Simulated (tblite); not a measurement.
# CH3NSSi (SMILES N#C[SiH2]S): GFN2-xTB

What is the vertical ionisation energy of CH3NSSi at GFN2-xTB? 

The results are computed with tblite 0.8.0.

2 further runs of the same task are left out: 2 set aside as unsound or not needed.

### 1 The structure to begin with

CH3NSSi has 7 atoms, charge 0, and is taken as a singlet. As SMILES, `N#C[SiH2]S`. The shape is that of a GFN2-xTB optimisation. This is one conformer, not always the lowest.

Bond lengths: N1–C2 1.145 Å, C2–Si3 1.867 Å, Si3–S4 2.148 Å, Si3–H5 1.457 Å, Si3–H6 1.451 Å, S4–H7 1.326 Å. Angles: N1–C2–Si3 178.6°, C2–Si3–S4 107.1°, C2–Si3–H5 106.9°, C2–Si3–H6 109.6°, S4–Si3–H5 110.2°, S4–Si3–H6 105.7°, Si3–S4–H7 97.0°, H5–Si3–H6 116.9°.

### 2 The charge distribution at GFN2-xTB

File calc.py:

```python
import json
import numpy as np
from tblite.interface import Calculator

symbols = ["N", "C", "Si", "S", "H", "H", "H"]
numbers = np.array([7, 6, 14, 16, 1, 1, 1])
positions = np.array([  # bohr
    [-1.307861, -4.213107, 1.986405],
    [-0.413661, -2.325384, 1.421735],
    [1.007753, 0.744779, 0.421636],
    [-1.713471, 2.608767, -1.945738],
    [3.274423, 0.144129, -1.022285],
    [1.322638, 2.366674, 2.609485],
    [-2.169802, 0.674122, -3.471238],
])

calc = Calculator("GFN2-xTB", numbers, positions, charge=0, uhf=0)
calc.set("verbosity", 0)
calc.add("bond-orders")
calc.add("molecular-multipoles")
result = calc.singlepoint()

thr = 0.2
print(f"Energy: {result.get('energy') * 27.211386:.8f} eV")
eps = np.atleast_2d(result.get("orbital-energies")) * 27.211386
occ = np.atleast_2d(result.get("orbital-occupations"))
filled = occ.sum(axis=0) if eps.shape[0] == 1 else occ[0]
homo = np.nonzero(filled > 0.5)[0].max()
print(f"HOMO {eps[0, homo]:.4f} eV")
if homo + 1 < eps.shape[1]:
    print(f"LUMO {eps[0, homo + 1]:.4f} eV, gap {eps[0, homo + 1] - eps[0, homo]:.4f} eV")
mu = result.get("dipole") * 2.541746
print(f"|mu|: {np.linalg.norm(mu):.4f} D, components " + " ".join(f"{c:.4f}" for c in mu))
q = result.get("charges")
print("atom     charge    atomic energy/Eh")
for i, (s, e) in enumerate(zip(symbols, result.get("energies"))):
    print(f"{s:<2}{i + 1:<3} {q[i]:9.4f} {e:14.6f}")
bo = result.get("bond-orders")
bo = bo[..., 0] if bo.ndim == 3 else bo
print("Bond orders above {}:".format(thr))
for i in range(len(symbols)):
    for k in range(i):
        if bo[i, k] > thr:
            print(f"  {symbols[k]}{k + 1}-{symbols[i]}{i + 1}  {bo[i, k]:.3f}")
print("traceless quadrupole (xx xy yy xz yz zz, e bohr^2):", np.round(result.get("quadrupole"), 4))
out = {k: np.asarray(result.get(k)).tolist() for k in ("energy", "gradient", "charges", "dipole", "orbital-energies", "orbital-occupations", "bond-orders", "energies", "quadrupole")}
out.update(symbols=symbols, positions=(positions * 0.529177210903).tolist())
json.dump(out, open("results.json", "w"))
```

Launch:

```bash
$ python calc.py
```

Log:

```text
Energy: -313.90490788 eV
HOMO -10.8446 eV
LUMO -7.3387 eV, gap 3.5059 eV
|mu|: 2.8371 D, components 2.5989 1.0251 -0.4942
atom     charge    atomic energy/Eh
N 1     -0.1858      -2.917656
C 2      0.0077      -2.107503
Si3      0.4953      -1.671995
S 4     -0.3701      -3.441461
H 5     -0.0567      -0.495169
H 6     -0.0561      -0.496079
H 7      0.1656      -0.405930
Bond orders above 0.2:
  N1-C2  2.924
  C2-Si3  0.866
  Si3-S4  1.004
  Si3-H5  0.879
  Si3-H6  0.886
  S4-H7  0.950
traceless quadrupole (xx xy yy xz yz zz, e bohr^2): [ 3.1906  2.0965 -7.8302  2.056  14.4235  4.6395]
```

Run time: 0.1 s. Hardware: 1 thread of Arm Neoverse V2, shared host.

Atomic charges (e):

| atom | Mulliken |
| --- | --- |
| N1 | -0.186 |
| C2 | +0.008 |
| Si3 | +0.495 |
| S4 | -0.370 |
| H5 | -0.057 |
| H6 | -0.056 |
| H7 | +0.166 |

### 3 The doublet cation: a single-point energy at GFN2-xTB

File input.xyz:

```xyz
7

N     -0.692090    -2.229480     1.051160
C     -0.218900    -1.230540     0.752350
Si     0.533280     0.394120     0.223120
S     -0.906730     1.380500    -1.029640
H      1.732750     0.076270    -0.540970
H      0.699910     1.252390     1.380880
H     -1.148210     0.356730    -1.836900
```

File script.py:

```python
"""GFN2-xTB single point with ASE"""
import json
import numpy as np
from ase.io import read
from tblite.ase import TBLite
from ase.units import Debye

mol = read("input.xyz")
start = mol.get_positions()

mol.calc = TBLite(method="GFN2-xTB", charge=1, multiplicity=2)
print(f"Energy: {mol.get_potential_energy():.6f} eV")
print(f"Dipole: {np.linalg.norm(mol.get_dipole_moment()) / Debye:.4f} D")
for a, q in zip(mol, mol.get_charges()):
    print(f"{a.symbol}{a.index + 1} {q:+.4f}")
json.dump(dict(energy=mol.get_potential_energy(), forces=mol.get_forces().tolist(), dipole=mol.get_dipole_moment().tolist(), charges=mol.get_charges().tolist(),
               symbols=mol.get_chemical_symbols(), start=start.tolist(), final=mol.positions.tolist()), open("results.json", "w"))
```

Launch:

```bash
$ python script.py
```

Log:

```text
------------------------------------------------------------
  cycle        total energy    energy error   density error
------------------------------------------------------------
      1     -10.89618063664  -1.1051010E+01   3.4441625E-01
      2     -10.86928513254   2.6895504E-02   2.1393222E-01
      3     -10.93101777948  -6.1732647E-02   1.8609815E-01
      4     -10.99046207258  -5.9444293E-02   1.0389959E-01
      5     -11.00760766013  -1.7145588E-02   6.7782873E-02
      6     -11.01488339481  -7.2757347E-03   5.1885771E-02
      7     -11.00598784801   8.8955468E-03   6.0350186E-02
      8     -11.01652946275  -1.0541615E-02   2.1308800E-02
      9     -11.01738966615  -8.6020340E-04   1.3839058E-02
     10     -11.01786361388  -4.7394772E-04   7.6335018E-03
     11     -11.01802784666  -1.6423278E-04   3.0742227E-03
     12     -11.01789111334   1.3673332E-04   6.6368745E-03
     13     -11.01802544260  -1.3432926E-04   2.5502119E-03
     14     -11.01804892631  -2.3483708E-05   2.3645868E-04
     15     -11.01804877789   1.4842775E-07   2.7662323E-04
     16     -11.01804902614  -2.4825932E-07   8.8550266E-05
     17     -11.01804904031  -1.4163692E-08   5.7268003E-05
     18     -11.01804905198  -1.1667161E-08   3.2883342E-06
------------------------------------------------------------

 total:                                   0.004 sec
Energy: -299.816386 eV
Dipole: 3.1045 D
N1 +0.0233
C2 +0.0383
Si3 +0.5372
S4 +0.0866
H5 +0.0650
H6 +0.0370
H7 +0.2126
```

Wall time 0.46 s (1 thread of Arm Neoverse V2, shared host).

### 4 Results

At GFN2-xTB:

```
                                          quantity         value
                     singlet CH3NSSi: total energy  -11.53579 Eh
                    singlet CH3NSSi: dipole moment        2.84 D
                      singlet CH3NSSi: HOMO energy     -10.84 eV
                      singlet CH3NSSi: LUMO energy      -7.34 eV
                    singlet CH3NSSi: HOMO–LUMO gap       3.51 eV
         singlet CH3NSSi: largest force on an atom    0.008 eV/Å
                      doublet cation: total energy  -11.01805 Eh
          doublet cation: largest force on an atom    1.391 eV/Å
vertical ionisation energy (to the doublet cation)     14.089 eV
```

Removing an electron at fixed nuclei costs 14.09 eV (325 kcal/mol). xTB total energies overstate such differences by several eV unless an empirical shift is taken off; none is applied here. Mulliken charges (doublet cation) run from +0.02 on N1 to +0.54 on Si3.
